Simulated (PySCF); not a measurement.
# B2N2H8: NMR shifts, electronic excitations and K edges in gas and solvents, part 2 of 2

PySCF 2.14.0. Atoms count from 0.

**6. Ultraviolet spectrum: wB97X-D/def2-SVPD in cyclohexane**

Job settings and geometry (Å):

```
{"job": {"kind": "uv", "xc": "wB97X-D", "basis": "def2-SVPD", "solvent": "cyclohexane", "nstates": 6, "ntriplets": 0}, "charge": 0, "multiplicity": 1}
B      0.388999     0.802077    -0.667862
N      1.089308    -0.271089     0.285513
B     -0.373279    -0.815689     0.624387
N     -1.073528     0.256901    -0.329673
H      0.553168     1.941059    -0.267989
H      0.679377     0.627949    -1.838132
H      1.697286    -0.934010    -0.186302
H      1.596442     0.119587     1.074136
H     -0.537871    -1.955028     0.225693
H     -0.663323    -0.640313     1.794548
H     -1.579978    -0.134254    -1.118503
H     -1.682131     0.919652     0.141568
```

Method: TDDFT wB97X-D/def2-SVPD, vertical, IEF-PCM cyclohexane (non-equilibrium linear response), core orbitals frozen in the response.

Log:

```text
coarse grid: 9256 points
cycle   1  E = -163.9116170791  dE =  3.560e-01  |g| = 2.965e-01  |ddm| = 4.148e+00
cycle   2  E = -163.9331429849  dE = -2.153e-02  |g| = 1.854e-01  |ddm| = 1.335e+00
cycle   3  E = -163.9401905206  dE = -7.048e-03  |g| = 4.944e-02  |ddm| = 2.680e-01
cycle   4  E = -163.9407936118  dE = -6.031e-04  |g| = 1.148e-02  |ddm| = 9.591e-02
cycle   5  E = -163.9408282303  dE = -3.462e-05  |g| = 2.464e-03  |ddm| = 3.073e-02
cycle   6  E = -163.9408306946  dE = -2.464e-06  |g| = 2.935e-04  |ddm| = 7.584e-03
final grid: 87376 points
cycle   7  E = -163.9544362618  dE = -7.021e-05  |g| = 8.314e-03  |ddm| = 3.022e-01
cycle   8  E = -163.9544384679  dE = -2.206e-06  |g| = 7.883e-03  |ddm| = 5.469e-02
cycle   9  E = -163.9544509775  dE = -1.251e-05  |g| = 4.036e-04  |ddm| = 9.066e-03
cycle  10  E = -163.9544510394  dE = -6.192e-08  |g| = 1.892e-04  |ddm| = 6.863e-03
cycle  11  E = -163.9544510514  dE = -1.206e-08  |g| = 2.644e-05  |ddm| = 1.529e-03
cycle  12  E = -163.9544510520  dE = -5.350e-10  |g| = 5.397e-06  |ddm| = 2.917e-04
converged SCF energy = -163.9544510520

Static polarisability (au): isotropic 53.980, principal 51.388 52.830 57.721

Singlet excitations
state   eV       nm        f      main configurations
  1   7.7351    160.3   0.00302   H->L 0.92
  2   7.7385    160.2   0.12131   H-1->L 0.88
  3   8.0343    154.3   0.00000   H->L+1 0.94
  4   8.0526    154.0   0.00000   H-2->L 0.73, H-1->L+2 0.16
  5   8.2366    150.5   0.00000   H-1->L+1 0.92
  6   8.6308    143.7   0.00000   H-2->L+1 0.85, H-1->L+6 0.10
```

Wall time 14 s (1 thread, shared host).

In short: HOMO -9.93 eV, LUMO 1.89 eV; lowest singlet 7.74 eV.

**7. Excited states and response: wB97X-D/def2-SVPD in tetrahydrofuran**

The job, as its differences from that of step 6:

```diff
@@ -1,2 +1,2 @@
-{"job": {"kind": "uv", "xc": "wB97X-D", "basis": "def2-SVPD", "solvent": "cyclohexane", "nstates": 6, "ntriplets": 0}, "charge": 0, "multiplicity": 1}
+{"job": {"kind": "uv", "xc": "wB97X-D", "basis": "def2-SVPD", "solvent": "tetrahydrofuran", "nstates": 6, "ntriplets": 0}, "charge": 0, "multiplicity": 1}
 B      0.388999     0.802077    -0.667862
```

Level: TDDFT wB97X-D/def2-SVPD, vertical, IEF-PCM tetrahydrofuran (non-equilibrium linear response), core orbitals frozen in the response.

Log:

```text
coarse grid: 9256 points
cycle   1  E = -163.9178432543  dE =  3.500e-01  |g| = 2.911e-01  |ddm| = 4.155e+00
cycle   2  E = -163.9384829575  dE = -2.064e-02  |g| = 1.827e-01  |ddm| = 1.556e+00
cycle   3  E = -163.9453781915  dE = -6.895e-03  |g| = 4.855e-02  |ddm| = 2.605e-01
cycle   4  E = -163.9459680426  dE = -5.899e-04  |g| = 1.146e-02  |ddm| = 1.226e-01
cycle   5  E = -163.9460042359  dE = -3.619e-05  |g| = 2.429e-03  |ddm| = 3.645e-02
cycle   6  E = -163.9460069329  dE = -2.697e-06  |g| = 3.487e-04  |ddm| = 7.547e-03
final grid: 87376 points
cycle   7  E = -163.9595595224  dE = -7.088e-05  |g| = 8.403e-03  |ddm| = 3.363e-01
cycle   8  E = -163.9595619136  dE = -2.391e-06  |g| = 7.934e-03  |ddm| = 6.208e-02
cycle   9  E = -163.9595745780  dE = -1.266e-05  |g| = 4.059e-04  |ddm| = 9.180e-03
cycle  10  E = -163.9595746438  dE = -6.581e-08  |g| = 1.888e-04  |ddm| = 7.990e-03
cycle  11  E = -163.9595746563  dE = -1.248e-08  |g| = 2.838e-05  |ddm| = 1.733e-03
cycle  12  E = -163.9595746570  dE = -6.455e-10  |g| = 5.803e-06  |ddm| = 3.386e-04
converged SCF energy = -163.9595746570

Static polarisability (au): isotropic 60.888, principal 57.272 60.677 64.715

Singlet excitations
state   eV       nm        f      main configurations
  1   7.8393    158.2   0.00373   H->L 0.92
  2   7.8537    157.9   0.14540   H-1->L 0.88
  3   8.1143    152.8   0.00000   H->L+2 0.94
  4   8.1508    152.1   0.00000   H-2->L 0.66, H-1->L+1 0.23
  5   8.3375    148.7   0.00000   H-1->L+2 0.91
  6   8.7196    142.2   0.00000   H->L+1 0.94
```

Run time: 13 s. Hardware: 1 thread, shared host.

This run: HOMO -9.92 eV, LUMO 1.99 eV; lowest singlet 7.84 eV.

**8. K-edge absorption: BHandHLYP/aug-pcX-1+pcseg-1**

The job, as its differences from that of step 7:

```diff
@@ -1,2 +1,2 @@
-{"job": {"kind": "uv", "xc": "wB97X-D", "basis": "def2-SVPD", "solvent": "tetrahydrofuran", "nstates": 6, "ntriplets": 0}, "charge": 0, "multiplicity": 1}
+{"job": {"kind": "xas", "xc": "BHandHLYP", "basis": {"default": "aug-pcX-1", "H": "pcseg-1"}}, "charge": 0, "multiplicity": 1}
 B      0.388999     0.802077    -0.667862
```

Level: core-valence-separated TDA BHandHLYP/aug-pcX-1 H:pcseg-1, K edges, non-relativistic, gas phase.

Log:

```text
coarse grid: 9256 points
cycle   1  E = -163.9304352790  dE =  3.277e-01  |g| = 3.159e-01  |ddm| = 3.095e+00
cycle   2  E = -163.9538459196  dE = -2.341e-02  |g| = 1.876e-01  |ddm| = 6.446e-01
cycle   3  E = -163.9615431031  dE = -7.697e-03  |g| = 5.643e-02  |ddm| = 2.123e-01
cycle   4  E = -163.9622203148  dE = -6.772e-04  |g| = 1.562e-02  |ddm| = 5.534e-02
cycle   5  E = -163.9622717244  dE = -5.141e-05  |g| = 2.294e-03  |ddm| = 1.185e-02
cycle   6  E = -163.9622731341  dE = -1.410e-06  |g| = 2.133e-04  |ddm| = 2.636e-03
final grid: 87376 points
cycle   7  E = -163.9855943277  dE = -5.287e-05  |g| = 3.623e-03  |ddm| = 2.427e-02
cycle   8  E = -163.9855944075  dE = -7.974e-08  |g| = 3.537e-03  |ddm| = 4.936e-03
cycle   9  E = -163.9855967881  dE = -2.381e-06  |g| = 1.793e-04  |ddm| = 2.384e-03
cycle  10  E = -163.9855967968  dE = -8.695e-09  |g| = 3.601e-05  |ddm| = 2.710e-04
cycle  11  E = -163.9855967972  dE = -4.192e-10  |g| = 1.580e-05  |ddm| = 5.277e-05
converged SCF energy = -163.9855967972

B K edge
   eV          f      from atoms
  189.725   0.00000   B2 B0
  189.733   0.04154   B0 B2
  189.774   0.02369   B2 B0
  189.783   0.00000   B0 B2
  190.322   0.00000   B2 B0
  190.330   0.03686   B0 B2
  190.880   0.00000   B2 B0
  190.883   0.00003   B0 B2
  191.680   0.00000   B2 B0
  191.682   0.02353   B0 B2
  191.719   0.00040   B2 B0
  191.723   0.00000   B0 B2

N K edge
   eV          f      from atoms
  399.792   0.02390   N1 N3
  399.794   0.00000   N3 N1
  400.551   0.00000   N3 N1
  400.554   0.06049   N1 N3
  401.476   0.00000   N1 N3
  401.477   0.00001   N3 N1
  402.121   0.00000   N1 N3
  402.123   0.00002   N3 N1
  402.557   0.02915   N1 N3
  402.557   0.00001   N3 N1
  402.605   0.00000   N1 N3
  402.606   0.01404   N3 N1
```

Run time: 11 s. Hardware: 1 thread, shared host.

**9. Side by side: NMR shifts**

Shifts (ppm), means over like atoms, with basis size and wall time:

```csv
run,H4,H6,B0,N1,functions,time
PBE0/pcSseg-1 in cyclohexane,3.37,1.76,-12.2,23.4,108,9.2 s
PBE0/pcSseg-1 in tetrahydrofuran,3.23,1.95,-12.2,23.1,108,8.1 s
```

The continuum's effect on the ground state:

```csv
solvent,ε,polarisation energy (Eh),μ (D)
cyclohexane,2.02,-0.0049,0.00
tetrahydrofuran,7.43,-0.0105,0.00
```

**10. Run by run: electronic excitations**

Excitations and ground-state properties, with basis size and wall time:

```csv
run,lowest singlet (eV),brightest (eV),f,gap (eV),α (Å³),μ (D),functions,time
wB97X-D/def2-SVPD,7.63,7.66,0.079,11.74,7.20,0.00,144,15 s
wB97X-D/def2-SVPD in cyclohexane,7.74,7.74,0.121,11.83,8.00,0.00,144,14 s
wB97X-D/def2-SVPD in tetrahydrofuran,7.84,7.85,0.145,11.91,9.02,0.00,144,13 s
```

The continuum's effect on the ground state:

```csv
solvent,ε,polarisation energy (Eh),μ (D)
cyclohexane,2.02,-0.0051,0.00
tetrahydrofuran,7.43,-0.0112,0.00
```

**11. Summary of results**

The summary covers parts 1 to 2.

```
                                                                                 quantity                                                  value
                                                                              point group                                                    D2h
                                                     rotational constants (main isotopes)                                  10.92, 8.92, 5.68 GHz
      1H shifts against TMS (PBE0/pcSseg-1, cyclohexane, means over atoms taken as alike)                                         3.37, 1.76 ppm
11B shifts against BF3·OEt2 (PBE0/pcSseg-1, cyclohexane, means over atoms taken as alike)                                              -12.2 ppm
     15N shifts against NH3 (PBE0/pcSseg-1, cyclohexane, means over atoms taken as alike)                                               23.4 ppm
                                                       lowest singlet (wB97X-D/def2-SVPD)                            7.63 eV (162 nm), f = 0.000
                                                 brightest single state of those computed                            state 2, 7.66 eV, f = 0.079
                                                                                 B K edge  first line 189.72 eV, strongest 189.73 eV (f = 0.042)
                                                                                 N K edge  first line 399.79 eV, strongest 400.55 eV (f = 0.060)
                                                                 range of the shift of N1                                       23.1 to 23.4 ppm
                                                              range of the lowest singlet                                        7.63 to 7.84 eV
```

In words: Relaxing lowered the energy by 0.054 eV in 3 steps; the close pair that moved most is B0–H4, from 1.188 to 1.218 Å. At PBE0/pcSseg-1: The largest span, 33 ppm, is at B0, B2, where the paramagnetic term is -75 ppm. The first singlet state (HOMO→LUMO 0.94) lies at 7.63 eV and is dark; of the 6 states computed, the strongest absorption comes from state 2 at 7.66 eV. At the B edge the strongest single line lifts a 1s electron of B0 and B2 into LUMO (weight 0.73), 0.0 eV above the first line. At the N edge the strongest single line lifts a 1s electron of N1 and N3 into several orbitals, led by LUMO+2 (weight 0.40), 0.8 eV above the first line. Absolute edge energies from this method are off by several eV; spacings are better. In ppm, N1 (with its like atoms) moves most: its shift spreads over 0.3 ppm, from 23.1 (PBE0/pcSseg-1 in tetrahydrofuran) to 23.4 (PBE0/pcSseg-1 in cyclohexane). The continuum holds electrostatics alone: no hydrogen bonds to the solvent, and the gas-phase geometry is kept. The lowest singlet runs from 7.63 eV (wB97X-D/def2-SVPD) to 7.84 eV (wB97X-D/def2-SVPD in tetrahydrofuran), while the orbital gap spans 11.74 to 11.91 eV. The lowest state need not be the same one in every run.
